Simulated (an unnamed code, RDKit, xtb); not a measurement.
# C12H30NO3SiTa: ranking a sample of isomers

Which of a sample of isomers of C12H30NO3SiTa is the most stable in the gas at 298.15 K, and what are its properties? The sample is small against all isomers, and the most stable one of this formula need not be in it. One structure proposed beforehand is put among the starts (marked given), to see whether the search confirms or beats it.

The funnel: GFN2-xTB relaxations, single points with a density functional, relaxations at PBE-D3(BJ)/def2-SVP, harmonic vibrations (at GFN2-xTB), and a last energy at a higher level. All values are calculated.

4 further runs of the same task are left out: 3 that didn't finish, 1 set aside as unsound or not needed.

### 1 Drawing up candidates

Isomers were drawn by moving bonds and hydrogen atoms under normal valences; this is a sample, not all of them. O–O, O–halogen and N–halogen bonds and N–N–N chains are not drawn. That gives 1 candidate.

| label | SMILES | spin |
| --- | --- | --- |
| c674 | CC(C)[O][Ta](=[N][Si](C)(C)C)([O]C(C)C)[O]C(C)C | singlet |

Candidates are built by distance geometry, with a force field where one applies, in up to four conformers (letters a to d). 12 more come from a given structure, shaken or with two atoms exchanged.

### 2 Cheap relaxation of all starts

All 16 starts are relaxed the same way. One of them, c698 (given structure with two atoms exchanged), in full:

start.xyz

```xyz
48
c698
C     -2.492650     2.777420    -0.250640
C     -3.411360     0.317030    -1.925430
C     -3.470970     0.209020     1.177460
C      2.820260    -0.366310    -2.475840
C      1.484570    -0.251380    -2.099800
C      3.502290    -1.492400    -1.688300
C      1.700540     1.679400     1.757100
C      1.404420     2.937350     0.932900
C      0.567190     1.412210     2.752620
C     -0.141950    -3.146950     0.686170
C     -0.796660    -2.657380     1.982110
C     -1.199600    -3.374760    -0.399340
N     -0.880990     0.258430    -0.329160
O      3.540970     0.966950    -2.240380
O      1.856950     0.579630     0.907000
O      0.794960    -2.208550     0.247660
Si    -2.482840     0.859580    -0.339290
Ta     0.821200    -0.407590    -0.334240
H     -2.100480     3.136340     0.695780
H     -3.499120     3.169330    -0.358230
H     -1.885990     3.203610    -1.043140
H     -4.389930     0.781630    -1.993370
H     -3.553760    -0.758590    -1.952370
H     -2.847530     0.593490    -2.809980
H     -2.959370     0.423870     2.110730
H     -3.620480    -0.864630     1.123450
H     -4.451220     0.672600     1.227410
H      2.853300    -0.608510    -3.553600
H      3.492520     1.217690    -1.179640
H      4.582010     0.901830    -2.548630
H      3.048580     1.754870    -2.806820
H      2.918950    -2.408970    -1.782600
H      3.565850    -1.220190    -0.632860
H      4.506850    -1.673880    -2.065820
H      2.648420     1.816040     2.309040
H      0.505060     2.758150     0.343650
H      1.254950     3.792950     1.586440
H      2.232030     3.150270     0.258860
H      0.787510     0.517810     3.332210
H     -0.352490     1.251100     2.190260
H      0.447830     2.254250     3.429630
H      0.393610    -4.094050     0.881030
H     -1.282840    -1.703010     1.781060
H     -1.526660    -3.379570     2.338630
H     -0.037230    -2.513080     2.748250
H     -0.724520    -3.730820    -1.311660
H     -1.690610    -2.423910    -0.607230
H     -1.931590    -4.108370    -0.071060
```

Started as:

```console
$ xtb start.xyz --gfn 2 --opt --uhf 2
```

The log of the run, shortened:

```text
* xtb version 6.7.1
[...]
          :  # basis functions                 114          :
[...]
          :  # electrons                       110          :
[...]
          :  Hamiltonian                  GFN2-xTB          :
[...]
          :  net charge                          0          :
          :  unpaired electrons                  2          :
[...]
   *** convergence criteria satisfied after 17 iterations ***
[...]
   *** GEOMETRY OPTIMIZATION CONVERGED AFTER 165 ITERATIONS ***
[...]
   *** convergence criteria satisfied after 3 iterations ***
[...]
         ::                     SUMMARY                     ::
         :::::::::::::::::::::::::::::::::::::::::::::::::::::
         :: total energy             -59.629725819384 Eh    ::
         :: gradient norm              0.000361730252 Eh/a0 ::
         :: HOMO-LUMO gap              2.438853082238 eV    ::
         ::.................................................::
         :: SCC energy               -60.373088963871 Eh    ::
         :: -> isotropic ES            0.136429135976 Eh    ::
         :: -> anisotropic ES          0.015322006666 Eh    ::
         :: -> anisotropic XC          0.029012530052 Eh    ::
         :: -> dispersion             -0.042074858566 Eh    ::
         :: repulsion energy           0.743363144487 Eh    ::
         :: add. restraining           0.000000000000 Eh    ::
         :: total charge              -0.000000000001 e     ::
         :::::::::::::::::::::::::::::::::::::::::::::::::::::
[...]
        56        1.0000           -0.3136126              -8.5338 (HOMO)
        57                         -0.2239864              -6.0950 (LUMO)
[...]
          | TOTAL ENERGY              -59.629725819384 Eh   |
          | GRADIENT NORM               0.000361730252 Eh/α |
          | HOMO-LUMO GAP               2.438853082238 eV   |
           -------------------------------------------------
[...]
```

### 3 The minima found

13 of the 16 relaxations converged; 1 ended on a minimum already found. 12 distinct structures remain:

| label | start | SMILES after | spin | energy (kcal/mol) | note |
| --- | --- | --- | --- | --- | --- |
| c674c | drawn | CC(C)[O][Ta](=[N][Si](C)(C)C)([O]C(C)C)[O]C(C)C | singlet | 0.0 |  |
| c674d | drawn | CC(C)[O][Ta](=[N][Si](C)(C)C)([O]C(C)C)[O]C(C)C | singlet | 1.6 |  |
| c674a | given | CC(C)[O][Ta](=[N][Si](C)(C)C)([O]C(C)C)[O]C(C)C | singlet | 1.7 |  |
| c759 | altered | CC(C)[O][Ta](=[N][Si](C)(C)C)([O]C(C)C)[O]C(C)C | singlet | 1.7 |  |
| c349 | altered | [CH3][CH]([CH3])[O][Ta]([N][C]([CH3])([CH3])[CH3])([O][CH]([CH3])[CH3])[O][CH]([CH3])[SiH3] ‡ | singlet | 2.2 |  |
| c228 | altered | [CH3][CH2][CH2][O][Ta]([N][Si]([CH3])([CH3])[CH3])([O][CH]([CH3])[CH3])[O][CH]([CH3])[CH3] ‡ | singlet | 5.9 |  |
| c151 | altered | [CH2][CH][O][Ta]([O][CH]([CH3])[CH3])[C]([N][Si]([CH3])([CH3])[CH3])[CH]([CH3])[CH3].[H][H].[OH2] ‡ | singlet | 55.5 | fell apart |
| c368 | altered | [CH3][CH][C][Ta]([NH][Si]([CH3])([CH3])[CH3])([O][CH]([CH3])[CH3])[O][CH]([CH3])[CH3].[OH2] ‡ | singlet | 70.5 | loosely bound |
| c825 | altered | [CH3][CH][O][Ta]([CH3])([N][Si]([CH3])([CH3])[CH3])([O][CH]([CH3])[CH3])[O][CH]([CH3])[CH3] ‡ | triplet | 94.6 |  |
| c577 | altered | [CH2][CH]([CH3])[O][TaH]([N][Si]([CH3])([CH3])[CH3])([O][CH]([CH3])[CH3])[O][CH]([CH3])[CH3] ‡ | triplet | 95.2 |  |
| c698 | altered | [CH2][CH][C][Ta]([N][Si]([CH3])([CH3])[CH3])([O][CH]([CH3])[CH3])[O][CH]([CH3])[CH3].[H][H].[OH2] ‡ | triplet | 156.7 | fell apart |
| c120 | altered | [CH3].[CH3].[CH3][CH]([CH3])[O][Ta]([C][OH])([N][Si]([CH3])([CH3])[CH3])[O][CH]([CH3])[CH3] ‡ | singlet | 218.5 | fell apart |

‡ marks the bonded skeleton alone, with all bonds drawn single: no Lewis structure was assigned that passes a check against the bond lengths.

GFN2-xTB has no spin polarisation, so it can't rank spin states and is rough for open shells.

### 4 Screening with a density functional

A choice of the minima (the low ones first, few conformers of a pattern, up to a cap) and the lowest that fell apart get a single point at r2SCAN-D4/def2-SVP on the tight-binding geometry. The lowest singlets are also tried as triplets at the same geometry (label ending in t). Within 30 kcal/mol but not screened, among others: c674a, c759. The first, c674c:

input.yaml

```yaml
crystal:
  periodic: [false, false, false]
  atoms:
    - {symbol: C, position_ang: [-1.929785, 1.082088, -2.727579]}
    - {symbol: C, position_ang: [-0.477436, 0.834528, -3.150769]}
    - {symbol: C, position_ang: [-0.280041, -0.625812, -3.572389]}
    - {symbol: C, position_ang: [-0.231278, -3.858025, -0.269287]}
    - {symbol: C, position_ang: [-2.847258, -2.189164, -0.322904]}
    - {symbol: C, position_ang: [-1.269466, -2.516094, 2.328395]}
    - {symbol: C, position_ang: [-0.535792, 2.198372, 2.014597]}
    - {symbol: C, position_ang: [-0.076069, 1.310591, 3.175846]}
    - {symbol: C, position_ang: [-1.993788, 1.897465, 1.649862]}
    - {symbol: C, position_ang: [3.487688, -0.867107, -0.020036]}
    - {symbol: C, position_ang: [3.303139, -1.813005, -1.212345]}
    - {symbol: C, position_ang: [3.212362, -1.599626, 1.297689]}
    - {symbol: "N", position_ang: [-0.181432, -0.878831, 0.064020]}
    - {symbol: O, position_ang: [0.379720, 1.142736, -2.091521]}
    - {symbol: O, position_ang: [0.284123, 1.982382, 0.904617]}
    - {symbol: O, position_ang: [2.623016, 0.222209, -0.147030]}
    - {symbol: Si, position_ang: [-1.084669, -2.287671, 0.431366]}
    - {symbol: Ta, position_ang: [0.784588, 0.630395, -0.317675]}
    - {symbol: H, position_ang: [-2.053571, 2.119984, -2.424081]}
    - {symbol: H, position_ang: [-2.609455, 0.869571, -3.549004]}
    - {symbol: H, position_ang: [-2.158428, 0.436536, -1.879939]}
    - {symbol: H, position_ang: [-0.225053, 1.498452, -3.997623]}
    - {symbol: H, position_ang: [-0.483684, -1.262584, -2.711879]}
    - {symbol: H, position_ang: [0.748524, -0.783599, -3.890557]}
    - {symbol: H, position_ang: [-0.948800, -0.881063, -4.390544]}
    - {symbol: H, position_ang: [-0.078953, -3.780125, -1.341473]}
    - {symbol: H, position_ang: [-0.832010, -4.743486, -0.086806]}
    - {symbol: H, position_ang: [0.739015, -4.020021, 0.189239]}
    - {symbol: H, position_ang: [-2.815168, -2.184247, -1.407928]}
    - {symbol: H, position_ang: [-3.451303, -3.037424, -0.016831]}
    - {symbol: H, position_ang: [-3.362512, -1.287659, -0.005746]}
    - {symbol: H, position_ang: [-1.739445, -3.465798, 2.564442]}
    - {symbol: H, position_ang: [-1.879916, -1.731395, 2.764563]}
    - {symbol: H, position_ang: [-0.303455, -2.495051, 2.823625]}
    - {symbol: H, position_ang: [-0.442934, 3.260230, 2.305930]}
    - {symbol: H, position_ang: [-0.138753, 0.269650, 2.860582]}
    - {symbol: H, position_ang: [-0.700442, 1.471368, 4.051264]}
    - {symbol: H, position_ang: [0.956667, 1.539765, 3.429710]}
    - {symbol: H, position_ang: [-2.306321, 2.533719, 0.824144]}
    - {symbol: H, position_ang: [-2.645140, 2.074773, 2.501850]}
    - {symbol: H, position_ang: [-2.063549, 0.855830, 1.337761]}
    - {symbol: H, position_ang: [4.523474, -0.481733, -0.016156]}
    - {symbol: H, position_ang: [2.276529, -2.179053, -1.209566]}
    - {symbol: H, position_ang: [3.482443, -1.273258, -2.140550]}
    - {symbol: H, position_ang: [3.994987, -2.649111, -1.148738]}
    - {symbol: H, position_ang: [3.869428, -2.459415, 1.401219]}
    - {symbol: H, position_ang: [2.171690, -1.922946, 1.300751]}
    - {symbol: H, position_ang: [3.372656, -0.925486, 2.136553]}
basis:
  gaussian:
    orbitals: def2-SVP
hamiltonian:
  xc: {name: r2SCAN}
  dispersion: d4
scf:
  lower_state_search: "off"
output: {orbitals: {seedname: orbitals}}
```

Started as:

```console
$ dft run input.yaml --threads 8 --pin off --max-ram 20880MiB --events-out events.jsonl --progress --plain --runs-dir runs
```

The log of the run, shortened:

```text
Warning: RAYON_NUM_THREADS=8 ignored (pool sized by the plan → 8); use --threads N
Functional definition: r2SCAN
  name "r2SCAN"
[...]
4737 factors; their error is unknown
[...]
mean field -29972.72492720 eV, -1101.4773248319 hartree, gradient 7.6e-6 eV, S^2 0.000000; 0 other end points of the search recorded, 0 dependent functions left out
reference -29972.72494964 eV, -1101.4773256565 hartree; 80, 80 occupied and 344, 344 virtual orbitals, 4737 factors
Total energy: -29973.21488279 eV, -1101.4953303677 hartree
Checks for a lower state left out: stability, starts, cluster_reference, orbital_swaps, neighbouring_geometries, increment
```

It took 9.9 s on 8 threads of Intel Xeon Platinum 8375C at 2.90GHz (Ice Lake), shared host; peak memory 1.4 GiB.

Relative energies in kcal/mol, each column from its lowest structure that stays in one piece:

| label | SMILES | spin | GFN2-xTB | r2SCAN-D4/def2-SVP |
| --- | --- | --- | --- | --- |
| c674c | CC(C)[O][Ta](=[N][Si](C)(C)C)([O]C(C)C)[O]C(C)C | singlet | 0.0 | 0.0 |
| c674d | CC(C)[O][Ta](=[N][Si](C)(C)C)([O]C(C)C)[O]C(C)C | singlet | 1.6 | 6.4 |
| c228 | [CH3][CH2][CH2][O][Ta]([N][Si]([CH3])([CH3])[CH3])([O][CH]([CH3])[CH3])[O][CH]([CH3])[CH3] ‡ | singlet | 5.9 | 10.6 |
| c349 | [CH3][CH]([CH3])[O][Ta]([N][C]([CH3])([CH3])[CH3])([O][CH]([CH3])[CH3])[O][CH]([CH3])[SiH3] ‡ | singlet | 2.2 | 57.4 |
| c674ct | CC(C)[O][Ta](=[N][Si](C)(C)C)([O]C(C)C)[O]C(C)C | triplet | – | 113.5 |
| c674dt | CC(C)[O][Ta](=[N][Si](C)(C)C)([O]C(C)C)[O]C(C)C | triplet | – | 114.2 |
| c228t | [CH3][CH2][CH2][O][Ta]([N][Si]([CH3])([CH3])[CH3])([O][CH]([CH3])[CH3])[O][CH]([CH3])[CH3] ‡ | triplet | – | 117.6 |
| c151 | [CH2][CH][O][Ta]([O][CH]([CH3])[CH3])[C]([N][Si]([CH3])([CH3])[CH3])[CH]([CH3])[CH3].[H][H].[OH2] ‡ | singlet | 55.5 | 209.2 |

‡ marks the bonded skeleton alone, with all bonds drawn single: no Lewis structure was assigned that passes a check against the bond lengths.

Measured from c674c, GFN2-xTB misplaces c349 by 55 kcal/mol against r2SCAN-D4/def2-SVP, so minima dropped on its energies alone could hide the lowest isomer.

### 5 Relaxing the best candidates

3 candidates are relaxed at PBE-D3(BJ)/def2-SVP (chosen among the lowest in one piece). The first, c674c:

input.yaml

```yaml
basis:
  gaussian:
    orbitals: def2-SVP
crystal:
  periodic: [false, false, false]
  atoms:
    - symbol: C
      position_ang: [-1.929785, 1.082088, -2.727579]
    - symbol: C
      position_ang: [-0.477436, 0.834528, -3.150769]
    - symbol: C
      position_ang: [-0.280041, -0.625812, -3.572389]
    - symbol: C
      position_ang: [-0.231278, -3.858025, -0.269287]
    - symbol: C
      position_ang: [-2.847258, -2.189164, -0.322904]
    - symbol: C
      position_ang: [-1.269466, -2.516094, 2.328395]
    - symbol: C
      position_ang: [-0.535792, 2.198372, 2.014597]
    - symbol: C
      position_ang: [-0.076069, 1.310591, 3.175846]
    - symbol: C
      position_ang: [-1.993788, 1.897465, 1.649862]
    - symbol: C
      position_ang: [3.487688, -0.867107, -0.020036]
    - symbol: C
      position_ang: [3.303139, -1.813005, -1.212345]
    - symbol: C
      position_ang: [3.212362, -1.599626, 1.297689]
    - symbol: N
      position_ang: [-0.181432, -0.878831, 0.064020]
    - symbol: O
      position_ang: [0.379720, 1.142736, -2.091521]
    - symbol: O
      position_ang: [0.284123, 1.982382, 0.904617]
    - symbol: O
      position_ang: [2.623016, 0.222209, -0.147030]
    - symbol: Si
      position_ang: [-1.084669, -2.287671, 0.431366]
    - symbol: Ta
      position_ang: [0.784588, 0.630395, -0.317675]
    - symbol: H
      position_ang: [-2.053571, 2.119984, -2.424081]
    - symbol: H
      position_ang: [-2.609455, 0.869571, -3.549004]
    - symbol: H
      position_ang: [-2.158428, 0.436536, -1.879939]
    - symbol: H
      position_ang: [-0.225053, 1.498452, -3.997623]
    - symbol: H
      position_ang: [-0.483684, -1.262584, -2.711879]
    - symbol: H
      position_ang: [0.748524, -0.783599, -3.890557]
    - symbol: H
      position_ang: [-0.948800, -0.881063, -4.390544]
    - symbol: H
      position_ang: [-0.078953, -3.780125, -1.341473]
    - symbol: H
      position_ang: [-0.832010, -4.743486, -0.086806]
    - symbol: H
      position_ang: [0.739015, -4.020021, 0.189239]
    - symbol: H
      position_ang: [-2.815168, -2.184247, -1.407928]
    - symbol: H
      position_ang: [-3.451303, -3.037424, -0.016831]
    - symbol: H
      position_ang: [-3.362512, -1.287659, -0.005746]
    - symbol: H
      position_ang: [-1.739445, -3.465798, 2.564442]
    - symbol: H
      position_ang: [-1.879916, -1.731395, 2.764563]
    - symbol: H
      position_ang: [-0.303455, -2.495051, 2.823625]
    - symbol: H
      position_ang: [-0.442934, 3.260230, 2.305930]
    - symbol: H
      position_ang: [-0.138753, 0.269650, 2.860582]
    - symbol: H
      position_ang: [-0.700442, 1.471368, 4.051264]
    - symbol: H
      position_ang: [0.956667, 1.539765, 3.429710]
    - symbol: H
      position_ang: [-2.306321, 2.533719, 0.824144]
    - symbol: H
      position_ang: [-2.645140, 2.074773, 2.501850]
    - symbol: H
      position_ang: [-2.063549, 0.855830, 1.337761]
    - symbol: H
      position_ang: [4.523474, -0.481733, -0.016156]
    - symbol: H
      position_ang: [2.276529, -2.179053, -1.209566]
    - symbol: H
      position_ang: [3.482443, -1.273258, -2.140550]
    - symbol: H
      position_ang: [3.994987, -2.649111, -1.148738]
    - symbol: H
      position_ang: [3.869428, -2.459415, 1.401219]
    - symbol: H
      position_ang: [2.171690, -1.922946, 1.300751]
    - symbol: H
      position_ang: [3.372656, -0.925486, 2.136553]
magnetization:
  spin_polarized: false
hamiltonian:
  xc: pbe
  dispersion: d3bj
scf:
  lower_state_search: off
relax:
  f_tol: 0.006
```

Started as:

```console
$ dft run input.yaml --threads 8 --pin off --max-ram 20880MiB --events-out events.jsonl --progress --plain --runs-dir runs
```

The log of the run, shortened:

```text
Warning: RAYON_NUM_THREADS=8 ignored (pool sized by the plan → 8); use --threads N
[...]
Functional definition: PBE
  name "PBE"
[...]
4737 factors; their error is unknown
[...]
mean field -29954.48069223 eV, -1100.8068615632 hartree, gradient 4.2e-6 eV, S^2 0.000000; 0 other end points of the search recorded, 0 dependent functions left out
[...]
reference -29954.48076196 eV, -1100.8068641259 hartree; 80, 80 occupied and 344, 344 virtual orbitals, 4737 factors
[...]
Atom 44 at     4.074846    -2.761635    -0.985002 Å, force    -0.000287     0.000211    -0.000328 eV/Å
Atom 45 at     3.889666    -2.356224     1.617007 Å, force    -0.000567     0.000438    -0.000039 eV/Å
Atom 46 at     2.152862    -1.926369     1.410467 Å, force     0.000136     0.000247    -0.000122 eV/Å
Atom 47 at     3.280946    -0.765032     2.190781 Å, force    -0.000160    -0.000363    -0.000610 eV/Å
Dipole moment:    -0.132501    -0.205907     0.054064 e Å
Checks for a lower state left out: stability, starts, cluster_reference, orbital_swaps, neighbouring_geometries, increment
```

Wall time 82 s (8 threads of Intel Xeon Platinum 8375C at 2.90GHz (Ice Lake), shared host); peak memory 1.4 GiB.

Energy change by step (eV): 0.0000, -0.3384, -0.3804, -0.3843, -0.3851, -0.3855, -0.3860, -0.3862, -0.3865, -0.3867, -0.3868, -0.3868.

After the run. Some bond lengths: C1–C2 1.529 Å, C2–C3 1.529 Å, C7–C8 1.529 Å, C7–C9 1.529 Å, C10–C11 1.529 Å, C10–C12 1.529 Å, C2–O14 1.425 Å, C7–O15 1.425 Å, C10–O16 1.425 Å, C4–Si17 1.894 Å, C5–Si17 1.894 Å, C6–Si17 1.894 Å, N13–Si17 1.749 Å, N13–Ta18 1.807 Å, O14–Ta18 1.924 Å, O15–Ta18 1.924 Å. Some angles: C1–C2–C3 112.7°, C1–C2–O14 110.0°, C3–C2–O14 110.3°, C8–C7–C9 112.7°, C8–C7–O15 109.9°, C9–C7–O15 110.3°, C11–C10–C12 112.7°, C11–C10–O16 109.9°, C12–C10–O16 110.3°, C2–O14–Ta18 140.4°.

### 6 After refinement

| label | spin | r2SCAN-D4/def2-SVP (kcal/mol) | PBE-D3(BJ)/def2-SVP, relaxed (kcal/mol) | time |
| --- | --- | --- | --- | --- |
| c674c | singlet | 0.0 | 0.0 | 82 s |
| c674d | singlet | 6.4 | 4.2 | 2.2 min |
| c228 | singlet | 10.6 | 7.7 | 3.7 min |

c674c: Some bond lengths: C1–C2 1.529 Å, C2–C3 1.529 Å, C7–C8 1.529 Å, C7–C9 1.529 Å, C10–C11 1.529 Å, C10–C12 1.529 Å, C2–O14 1.425 Å, C7–O15 1.425 Å, C10–O16 1.425 Å, C4–Si17 1.894 Å, C5–Si17 1.894 Å, C6–Si17 1.894 Å, N13–Si17 1.749 Å, N13–Ta18 1.807 Å, O14–Ta18 1.924 Å, O15–Ta18 1.924 Å. Some angles: C1–C2–C3 112.7°, C1–C2–O14 110.0°, C3–C2–O14 110.3°, C8–C7–C9 112.7°, C8–C7–O15 109.9°, C9–C7–O15 110.3°, C11–C10–C12 112.7°, C11–C10–O16 109.9°, C12–C10–O16 110.3°, C2–O14–Ta18 140.4°.

c674d: Some bond lengths: C1–C2 1.529 Å, C2–C3 1.528 Å, C7–C8 1.531 Å, C7–C9 1.529 Å, C10–C11 1.528 Å, C10–C12 1.528 Å, C2–O14 1.428 Å, C7–O15 1.420 Å, C10–O16 1.428 Å, C4–Si17 1.896 Å, C5–Si17 1.893 Å, C6–Si17 1.894 Å, N13–Si17 1.746 Å, N13–Ta18 1.807 Å, O14–Ta18 1.922 Å, O15–Ta18 1.932 Å. Some angles: C1–C2–C3 112.7°, C1–C2–O14 110.1°, C3–C2–O14 110.0°, C8–C7–C9 112.6°, C8–C7–O15 110.9°, C9–C7–O15 109.5°, C11–C10–C12 112.8°, C11–C10–O16 110.3°, C12–C10–O16 109.7°, C2–O14–Ta18 139.7°.

c228: Some bond lengths: C4–C5 1.529 Å, C4–C6 1.530 Å, C7–C8 1.529 Å, C7–C9 1.527 Å, C10–C11 1.528 Å, C10–C12 1.529 Å, C4–O14 1.420 Å, C7–O15 1.429 Å, C12–O16 1.414 Å, C1–Si17 1.895 Å, C2–Si17 1.892 Å, C3–Si17 1.895 Å, N13–Si17 1.746 Å, N13–Ta18 1.806 Å, O14–Ta18 1.931 Å, O15–Ta18 1.923 Å. Some angles: C5–C4–C6 112.5°, C5–C4–O14 109.6°, C6–C4–O14 110.8°, C8–C7–C9 112.7°, C8–C7–O15 110.0°, C9–C7–O15 110.2°, C11–C10–C12 113.8°, C10–C12–O16 111.8°, C4–O14–Ta18 141.7°, C7–O15–Ta18 139.8°.

(Continued in part 2 of 3.)
